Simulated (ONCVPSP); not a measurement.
# Ra: generating and testing an ONCV potential

Task: generate the file, and judge it by its errors in other configurations, its logarithmic derivatives, its ghosts and its cutoff.

The numbers are computed with ONCVPSP 4.0.1 (BLYP, scalar-relativistic, spin-unpolarised reference atom).

**1. The design**

Typed settings, in words:

```
element                 : radium (Ra, Z = 88)
type                    : optimised norm-conserving Vanderbilt (ONCV)
frozen core             : [Xe] 4f14 5d10
valence charge          : 10
reference configuration : 6s2 6p6 7s2
partial waves           : 6s+7s: rc 2.65 bohr, ncon 3, nbas 6, qcut 4.8 1/bohr, 2 projectors; 6p: rc 3.05 bohr, ncon 3, nbas 7, qcut 5.7 1/bohr, 2 projectors, debl 1.6 Ha; d scattering state at 0.09 Ha: rc 2.50 bohr, ncon 3, nbas 7, qcut 3.5 1/bohr, 2 projectors, debl 3.5 Ha
local potential         : polynomial inside 2.50 bohr (lpopt 5, dvloc0 3 Ha)
core correction         : Teter function, fcfact 5.75, rcfact 1.15
```

The outer shells as boxes (Hund's rule for the drawing; the calculation is spin-unpolarised):

```
[Xe] core
4f [↑↓][↑↓][↑↓][↑↓][↑↓][↑↓][↑↓]
5d [↑↓][↑↓][↑↓][↑↓][↑↓]
6s [↑↓]
6p [↑↓][↑↓][↑↓]
7s [↑↓]
```

An earlier all-electron run gives the scale for the radii.

All-electron outer shells of the reference configuration (BLYP, scalar-relativistic, ld1.x):

```json
{"shell": "6s", "level (eV)": "-34.74", "outermost node (bohr)": "0.86", "outermost maximum (bohr)": "1.51"}
{"shell": "6p", "level (eV)": "-16.33", "outermost node (bohr)": "0.98", "outermost maximum (bohr)": "1.84"}
{"shell": "7s", "level (eV)": "-3.14", "outermost node (bohr)": "2.00", "outermost maximum (bohr)": "4.05"}
{"shell": "6d", "level (eV)": "-1.15", "outermost node (bohr)": "1.22", "outermost maximum (bohr)": "3.07"}
{"shell": "7p", "level (eV)": "-0.87", "outermost node (bohr)": "2.57", "outermost maximum (bohr)": "5.89"}
```

**2. Generating the potential**

Ra.dat reads:

```
# ATOM AND REFERENCE CONFIGURATION
# atsym  z   nc   nv     iexc    psfile
  Ra 88.00   13    3  -106131      upf
#
#   n    l    f
    1    0    2.00
    2    0    2.00
    2    1    6.00
    3    0    2.00
    3    1    6.00
    3    2   10.00
    4    0    2.00
    4    1    6.00
    4    2   10.00
    4    3   14.00
    5    0    2.00
    5    1    6.00
    5    2   10.00
    6    0    2.00
    6    1    6.00
    7    0    2.00
#
# PSEUDOPOTENTIAL AND OPTIMIZATION
# lmax
    2
#
#   l,   rc,      ep,       ncon, nbas, qcut
    0    2.65    0.00    3    6    4.80
    1    3.05    0.00    3    7    5.70
    2    2.50    0.09    3    7    3.50
#
# LOCAL POTENTIAL
# lloc, lpopt,  rc(5),   dvloc0
    4    5    2.50    3.00
#
# VANDERBILT-KLEINMAN-BYLANDER PROJECTORs
# l, nproj, debl
    0    2    3.00
    1    2    1.60
    2    2    3.50
#
# MODEL CORE CHARGE
# icmod, fcfact, rcfact
    3    5.75    1.15
#
# LOG DERIVATIVE ANALYSIS
# epsh1, epsh2, depsh
   -3.00    5.00    0.02
#
# OUTPUT GRID
# rlmax, drl
    6.00    0.01
#
# TEST CONFIGURATIONS
# ncnf
    4
# nvcnf
#   n    l    f
    3
    6    0    2.00
    6    1    6.00
    7    0    1.00
#
    3
    6    0    2.00
    6    1    6.00
    7    0    0.00
#
    3
    6    0    2.00
    6    1    6.00
    7    0    1.50
#
    3
    6    0    2.00
    6    1    5.00
    7    0    2.00
#
```

Command:

```sh
$ oncvpsp.x < Ra.dat > Ra.out
```

Output in Ra.out (without the consistency checks and plot data):

```text
ONCVPSP  (Optimized Norm-Conservinng Vanderbilt PSeudopotential)
scalar-relativistic version 4.0.1

#   n    l    f        energy (Ha)
    1    0    2.00    -3.8312253E+03
    2    0    2.00    -7.0408154E+02
    2    1    6.00    -5.9295448E+02
    3    0    2.00    -1.7463315E+02
    3    1    6.00    -1.4343244E+02
    3    2   10.00    -1.1457594E+02
    4    0    2.00    -4.2825961E+01
    4    1    6.00    -3.2623000E+01
    4    2   10.00    -2.1751744E+01
    4    3   14.00    -1.0000859E+01
    5    0    2.00    -8.8995189E+00
    5    1    6.00    -5.8529906E+00
    5    2   10.00    -2.5307040E+00
    6    0    2.00    -1.2766618E+00
    6    1    6.00    -5.9998098E-01
    7    0    2.00    -1.1524887E-01

Reference configufation results
  iterations    26
  all-electron total energy (Ha)   -2.49754973D+04

Begin loop to  construct optimized pseudo wave functions
and semi-local pseudopoentials for all angular momenta

Calculating optimized projector #   1

 for l=   0

    Fraction of norm inside rc  0.948783
    Optimizing pswf for qcut=   4.80 a_B^-1,  ecut=  11.54 Ha
    Residual kinetic energy error=  2.03D-06 Ha

    Energy error per electron        Cutoff
         Ha          eV             Ha
         0.01000     0.27211        5.43
         0.00100     0.02721        7.52
         0.00010     0.00272        9.01
         0.00001     0.00027       10.53

Calculating optimized projector #   2

 for l=   0

    Fraction of norm inside rc  0.066863
    Optimizing pswf for qcut=   4.80 a_B^-1,  ecut=  11.54 Ha
    Residual kinetic energy error=  6.80D-07 Ha

    Energy error per electron        Cutoff
         Ha          eV             Ha
         0.01000     0.27211        3.75
         0.00100     0.02721        6.76
         0.00010     0.00272        8.63
         0.00001     0.00027       10.10

   Wellstate for l =  1  n =  8
     eigenvalue =   1.0000
     asymptotic potential =   1.5000
     half-point radius =  5.3906

Calculating optimized projector #   1

 for l=   1

    Fraction of norm inside rc  0.900463
    Optimizing pswf for qcut=   5.70 a_B^-1,  ecut=  16.22 Ha
    Residual kinetic energy error=  3.11D-09 Ha

    Energy error per electron        Cutoff
         Ha          eV             Ha
         0.01000     0.27211        4.08
         0.00100     0.02721        8.25
         0.00010     0.00272       10.41
         0.00001     0.00027       12.18

Calculating optimized projector #   2

 for l=   1

    Fraction of norm inside rc  0.230594
    Optimizing pswf for qcut=   5.70 a_B^-1,  ecut=  16.22 Ha
    Residual kinetic energy error=  9.73D-09 Ha

    Energy error per electron        Cutoff
         Ha          eV             Ha
         0.01000     0.27211        4.89
         0.00100     0.02721        8.91
         0.00010     0.00272       10.97
         0.00001     0.00027       12.70

WARNING wellstate: moderately localized bound state found for n= 6 l=  2
WARNING scattering state with energy  0.05000000
WARNING will be used for the first projector

   Wellstate for l =  2  n =  6
     eigenvalue =   0.0500
     asymptotic potential =   0.5500
     half-point radius =  4.4255

   Wellstate for l =  2  n =  9
     eigenvalue =   3.5500
     asymptotic potential =   4.0500
     half-point radius =  4.5754

Calculating optimized projector #   1

 for l=   2

    Fraction of norm inside rc  0.353754
    Optimizing pswf for qcut=   3.50 a_B^-1,  ecut=   6.13 Ha
    Residual kinetic energy error=  5.99D-05 Ha

    Energy error per electron        Cutoff
         Ha          eV             Ha
         0.01000     0.27211        2.43
         0.00100     0.02721        3.43
         0.00010     0.00272        4.45
         0.00001     0.00027       25.06

Calculating optimized projector #   2

 for l=   2

    Fraction of norm inside rc  0.136534
    Optimizing pswf for qcut=   3.50 a_B^-1,  ecut=   6.13 Ha
    Residual kinetic energy error=  1.16D-02 Ha

    Energy error per electron        Cutoff
         Ha          eV             Ha
         0.01000     0.27211        6.54
         0.00100     0.02721       14.80
         0.00010     0.00272       37.97
         0.00001     0.00027       55.08

Construct Vanderbilt / Kleinmman-Bylander projectors

B matrix Hermiticity error, ll=   0
   1   2    8.2426E-05

  Orthonormal projector coefficients -1.7443E+01 -1.2400E+00

B matrix Hermiticity error, ll=   1
   1   2   -1.3139E-04

  Orthonormal projector coefficients  5.1680E+00 -1.0102E+00

B matrix Hermiticity error, ll=   2
   1   2    1.9215E-04

  Orthonormal projector coefficients  9.3182E-01 -5.0212E-01

Model core correction analysis
  based on d2Exc/dn_idn_j

d2excae - all-electron derivatives

   -2.121160D-02   -1.715700D-02   -1.754890D-03
   -1.715691D-02   -1.876626D-02   -3.736263D-03
   -1.754727D-03   -3.735581D-03   -1.883624D-02

d2excps - pseudofunction derivatives with no core correction

   -3.581431D-02   -2.275853D-02   -3.218277D-03
   -2.276000D-02   -2.219242D-02   -4.188485D-03
   -3.218771D-03   -4.187814D-03   -1.902683D-02

rms 2nd derivative error    5.700680E-03

rmatch, rhocmatch    1.4658    2.0739

Teter function model core charge with specified parameters

d2excps - pseudofunction derivatives with core correction

   -2.438213D-02   -1.929782D-02   -2.054373D-03
   -1.929784D-02   -2.046246D-02   -3.910246D-03
   -2.054238D-03   -3.909574D-03   -1.889362D-02

rms 2nd derivative error    1.575485E-03

Pseudoatom total energy  -24.348882

Diagnostic tests using Vanderbilt-Kleinman-Bylander pseudopotentials
  1 or more projectors used as specified by nproj input data

   l    rcore       rmatch      e in        delta e   norm test  slope test

   0   2.6502159   2.7306822  -1.2766618   0.0000017   1.0000640   1.0000605
   0   2.6502159   2.7306822  -0.1152489   0.0000017   1.0000312   1.0000148

   1   3.0593756   3.1522649  -0.5999810   0.0000004   1.0000258   1.0000284
   1   3.0593756   3.1522649   1.0000190   0.0000137   1.0001295   1.0001295

   2   2.5113049   2.5875535   0.0500000   0.0000302   1.0000949   1.0000949
   2   2.5113049   2.5875535   3.5500000   0.0002516   1.0001634   1.0001634

 Testing for bound ghosts
   n   l    E NL Schr. Eq   E Basis Diag.   E Cutoff

       0                      -12.307721     18.35  WARNING - GHOST(-)
   1   0       -1.276660       -1.276656     18.35
   2   0       -0.115247       -0.098136     18.35

   2   1       -0.599981       -0.599976     23.92

   3   2       -0.042261       -0.025446     40.68

 Testing for highly-localized positive-energy ghosts
       l    <radius>/rc     E Basis Diag.   E Cutoff

Test configuration 0

   n   l     f        eae           eps        diff
   1   0  2.0000-3831.22530692
   2   0  2.0000 -704.08153588
   2   1  6.0000 -592.95448182
   3   0  2.0000 -174.63315092
   3   1  6.0000 -143.43244070
   3   2 10.0000 -114.57594486
   4   0  2.0000  -42.82596057
   4   1  6.0000  -32.62299991
   4   2 10.0000  -21.75174445
   4   3 14.0000  -10.00085879
   5   0  2.0000   -8.89951890
   5   1  6.0000   -5.85299060
   5   2 10.0000   -2.53070402
   6   0  2.0000   -1.27666184   -1.27666016    1.68D-06
   6   1  6.0000   -0.59998098   -0.59998054    4.46D-07
   7   0  2.0000   -0.11524887   -0.11524720    1.67D-06

    Total energies and differences
      AE_ref= -2.49754973D+04  AE_tst= -2.49754973D+04  dif=  0.00D+00
      PS_ref= -2.43488818D+01  PS_tst= -2.43488818D+01  dif= -1.14D-13
      PSP excitation error=  1.14D-13

Test configuration 1

   n   l     f        eae           eps        diff
   1   0  2.0000-3831.43777161
   2   0  2.0000 -704.29383928
   2   1  6.0000 -593.16677451
   3   0  2.0000 -174.84541519
   3   1  6.0000 -143.64470077
   3   2 10.0000 -114.78820841
   4   0  2.0000  -43.03813590
   4   1  6.0000  -32.83515540
   4   2 10.0000  -21.96388282
   4   3 14.0000  -10.21298887
   5   0  2.0000   -9.11131859
   5   1  6.0000   -6.06464733
   5   2 10.0000   -2.74203160
   6   0  2.0000   -1.48633199   -1.48670703   -3.75D-04
   6   1  6.0000   -0.80703868   -0.80706971   -3.10D-05
   7   0  1.0000   -0.28320045   -0.28320688   -6.43D-06

    Total energies and differences
      AE_ref= -2.49754973D+04  AE_tst= -2.49753001D+04  dif=  1.97D-01
      PS_ref= -2.43488818D+01  PS_tst= -2.41516465D+01  dif=  1.97D-01
      PSP excitation error= -3.83D-05

Test configuration 2

   n   l     f        eae           eps        diff
   1   0  2.0000-3831.68694617
   2   0  2.0000 -704.54268241
   2   1  6.0000 -593.41560019
   3   0  2.0000 -175.09416389
   3   1  6.0000 -143.89344154
   3   2 10.0000 -115.03695651
   4   0  2.0000  -43.28669907
   4   1  6.0000  -33.08367913
   4   2 10.0000  -22.21237250
   4   3 14.0000  -10.46146155
   5   0  2.0000   -9.35912985
   5   1  6.0000   -6.31217896
   5   2 10.0000   -2.98892329
   6   0  2.0000   -1.72980030   -1.73085656   -1.06D-03
   6   1  6.0000   -1.04555895   -1.04563961   -8.07D-05

    Total energies and differences
      AE_ref= -2.49754973D+04  AE_tst= -2.49749247D+04  dif=  5.73D-01
      PS_ref= -2.43488818D+01  PS_tst= -2.37761752D+01  dif=  5.73D-01
      PSP excitation error= -1.26D-04

Test configuration 3

   n   l     f        eae           eps        diff
   1   0  2.0000-3831.32638668
   2   0  2.0000 -704.18255451
   2   1  6.0000 -593.05549588
   3   0  2.0000 -174.73415595
   3   1  6.0000 -143.53344408
   3   2 10.0000 -114.67694956
   4   0  2.0000  -42.92693200
   4   1  6.0000  -32.72396366
   4   2 10.0000  -21.85270157
   4   3 14.0000  -10.10181275
   5   0  2.0000   -9.00034542
   5   1  6.0000   -5.95376138
   5   2 10.0000   -2.63134617
   6   0  2.0000   -1.37666774   -1.37681677   -1.49D-04
   6   1  6.0000   -0.69894354   -0.69895546   -1.19D-05
   7   0  1.5000   -0.19624260   -0.19624345   -8.43D-07

    Total energies and differences
      AE_ref= -2.49754973D+04  AE_tst= -2.49754197D+04  dif=  7.76D-02
      PS_ref= -2.43488818D+01  PS_tst= -2.42712878D+01  dif=  7.76D-02
      PSP excitation error= -1.34D-05

Test configuration 4

   n   l     f        eae           eps        diff
   1   0  2.0000-3831.60522723
   2   0  2.0000 -704.45914492
   2   1  6.0000 -593.33229095
   3   0  2.0000 -175.00942873
   3   1  6.0000 -143.80872081
   3   2 10.0000 -114.95223525
   4   0  2.0000  -43.20112292
   4   1  6.0000  -32.99802302
   4   2 10.0000  -22.12662897
   4   3 14.0000  -10.37563033
   5   0  2.0000   -9.27129968
   5   1  6.0000   -6.22379129
   5   2 10.0000   -2.89867929
   6   0  2.0000   -1.61976336   -1.62132841   -1.57D-03
   6   1  5.0000   -0.91965372   -0.92012521   -4.71D-04
   7   0  2.0000   -0.32585285   -0.32591696   -6.41D-05

    Total energies and differences
      AE_ref= -2.49754973D+04  AE_tst= -2.49747415D+04  dif=  7.56D-01
      PS_ref= -2.43488818D+01  PS_tst= -2.35923956D+01  dif=  7.56D-01
      PSP excitation error= -7.60D-04
```

Run time: 7.5 s. Hardware: 1 thread, shared host.

The projector energies used in the d channel were 0.050, 3.550 Ha; the program set a typed value aside.

All-electron and pseudo partial waves u(r) = r·R(r), from the program's wave files:

```
r (bohr)    6p AE   6p PS    6s AE   6s PS
   0.152  -0.1169  0.0085  -0.1303  0.0721
   0.305   0.2679  0.0350   0.2992  0.1527
   0.458  -0.1155  0.0809  -0.2837  0.2468
   0.610  -0.4016  0.1468  -0.5051  0.3544
   0.762  -0.3582  0.2319  -0.2551  0.4713
   0.915  -0.1189  0.3331   0.1595  0.5895
   1.068   0.1681  0.4423   0.5270  0.6966
   1.220   0.4191  0.5492   0.7723  0.7809
   1.372   0.6063  0.6443   0.8982  0.8344
   1.525   0.7281  0.7192   0.9311  0.8530
   1.678   0.7920  0.7676   0.9000  0.8365
   1.830   0.8108  0.7873   0.8311  0.7903
   1.982   0.7970  0.7806   0.7431  0.7219
   2.135   0.7610  0.7519   0.6482  0.6398
   2.288   0.7112  0.7072   0.5554  0.5531
   2.440   0.6543  0.6530   0.4698  0.4694
   2.592   0.5946  0.5943   0.3931  0.3931
   2.745   0.5346  0.5346   0.3257  0.3257
   2.898   0.4769  0.4769   0.2679  0.2679
   3.050   0.4230  0.4230   0.2195  0.2194
   3.202   0.3732  0.3732   0.1789  0.1789
   3.355   0.3276  0.3276   0.1451  0.1451
   3.508   0.2865  0.2865   0.1172  0.1172
   3.660   0.2500  0.2500   0.0946  0.0946
   3.812   0.2176  0.2176   0.0761  0.0761
   3.965   0.1887  0.1887   0.0611  0.0611
```

Densities times 4π (e/bohr³); a dash where the program caps the true core:

```
r (bohr)  pseudo valence  true core  model core
   0.152          0.5113          –       11.62
   0.458          0.8285          –       9.428
   0.762           1.404          –       6.167
   1.068           1.962          –       3.171
   1.372           2.113      3.367       1.246
   1.678           1.767     0.6899      0.3441
   1.982           1.196     0.1425     0.05812
   2.288          0.6988    0.02942    0.003487
   2.592          0.3857   0.006207   5.286e-05
   2.898          0.2155   0.001311   0.0002197
   3.202          0.1289  0.0002835   2.386e-05
   3.508         0.08329  6.123e-05   5.649e-06
   3.812         0.05802  1.347e-05   9.163e-06
```

**3. Transferability, from the output's test configurations**

Excitation and ionisation energies from 6s2 6p6 7s2, with the error of the potential.

| valence configuration | charge | ΔE all-electron (eV) | error AE − PS (meV) |
| --- | --- | --- | --- |
| 6s2 6p6 7s1 | +1 | 5.366 | -1.0 |
| 6s2 6p6 7s0 | +2 | 15.581 | -3.4 |
| 6s2 6p6 7s1.5 | +0.5 | 2.111 | -0.4 |
| 6s2 6p5 7s2 | +1 | 20.564 | -21 |

**4. Does it scatter like the atom?**

Taken from the files of the generation run. The phase is arctan(r·R′/R) of the radial function R, unwrapped, with energies in Ha. A pole is an energy at which the radial function vanishes at the test radius. The pseudo phase is shifted by a multiple of π to meet the all-electron one at the reference energy. Levels narrower than the energy grid can be missing from the poles. The last column is the largest difference on the grid between −0.5 and +0.5 Ha.

| channel | radius (bohr) | reference (Ha) | poles AE | poles PS | window around the reference with phases within 0.05 rad (Ha) | largest difference near zero (rad) |
| --- | --- | --- | --- | --- | --- | --- |
| s | 2.68 | -0.12 | -1.09, 2.72 | -1.09, 2.84 | below 4.1 | 0.002 |
| p | 3.10 | -0.60 | -0.41, 2.38 | -0.41, 2.37 | below 3.8 | 0.000 |
| d | 2.54 | 0.05 | -2.52, 1.45 | 1.42 | above -2.4 | 0.005 |

Phases (rad) along the scan:

```csv
E (Ha),d AE,d PS,p AE,p PS
-2.98,1.355,-1.775,1.404,1.404
-2.54,-0.967,-1.798,1.383,1.383
-2.10,-1.814,-1.829,1.353,1.353
-1.66,-1.869,-1.878,1.300,1.300
-1.22,-1.953,-1.960,1.169,1.169
-0.78,-2.129,-2.136,-0.195,-0.196
-0.34,-2.686,-2.691,-1.621,-1.621
0.10,-3.955,-3.955,-1.871,-1.871
0.54,-4.445,-4.447,-2.549,-2.549
0.98,-4.614,-4.617,-4.199,-4.199
1.42,-4.708,-4.712,-4.528,-4.528
1.86,-4.783,-4.787,-4.638,-4.639
2.30,-4.867,-4.873,-4.703,-4.703
2.74,-5.012,-5.019,-4.757,-4.758
3.18,-5.477,-5.485,-4.822,-4.825
3.62,-7.037,-7.037,-4.947,-4.961
4.06,-7.539,-7.543,-5.576,-5.793
4.50,-7.680,-7.687,-7.434,-7.502
4.94,-7.748,-7.758,-7.683,-7.705
```

**5. Convergence and ghost test**

Read off the output, the cutoffs (Ha) at which the residual kinetic energy of the hardest occupied pseudo-wave falls to 1 and 0.1 mHa per electron: 8.2 Ha and 10 Ha.

The program's own ghost test: GHOST(-) flagged for s at -334.9 eV; no localised positive-energy state flagged.

Cutoff (Ha) at which the first wave of each channel reaches a given error (Ha per electron):

```
  error     s     p     d
1.0e-02   5.4   4.1   2.4
3.2e-03   6.6   6.7   2.9
1.0e-03   7.5   8.3   3.4
3.2e-04   8.4   9.4   3.9
1.0e-04   9.0  10.4   4.4
3.2e-05   9.7  11.3  10.8
1.0e-05  10.5  12.2  25.1
```

**6. What came out**

| quantity | value |
| --- | --- |
| cutoffs for 1 and 0.1 mHa per electron, occupied waves | 8.2 Ha and 10 Ha |
| bound ghosts | s at -334.91 eV |
| GHOST(+) flags | none at low energy |
| largest test error (AE − PS) | -21 meV, for 6s2 6p5 7s2 |
| largest phase difference near zero energy, channels read | 0.005 rad |
| rms error of d²Exc/dn², without and with the model core | 5.70 and 1.58 mHa |
| projector energies reset by the program | d: 0.050, 3.550 Ha |

In words: It has a bound ghost (s), a state that the atom doesn't have, and that rules the file out. The worst unpolarised test, 6s2 6p5 7s2, is off by 21 meV on 20.6 eV; by total energies transferability rates as good. Atomic tests can pass in spite of a ghost, since they solve only for the levels asked. The potential is soft on the atom at that tolerance: the looser tolerance needs 8.2 Ha. Near zero energy the phases of the channels with partial waves agree within 0.005 rad. All of this concerns the isolated atom, not yet a solid.
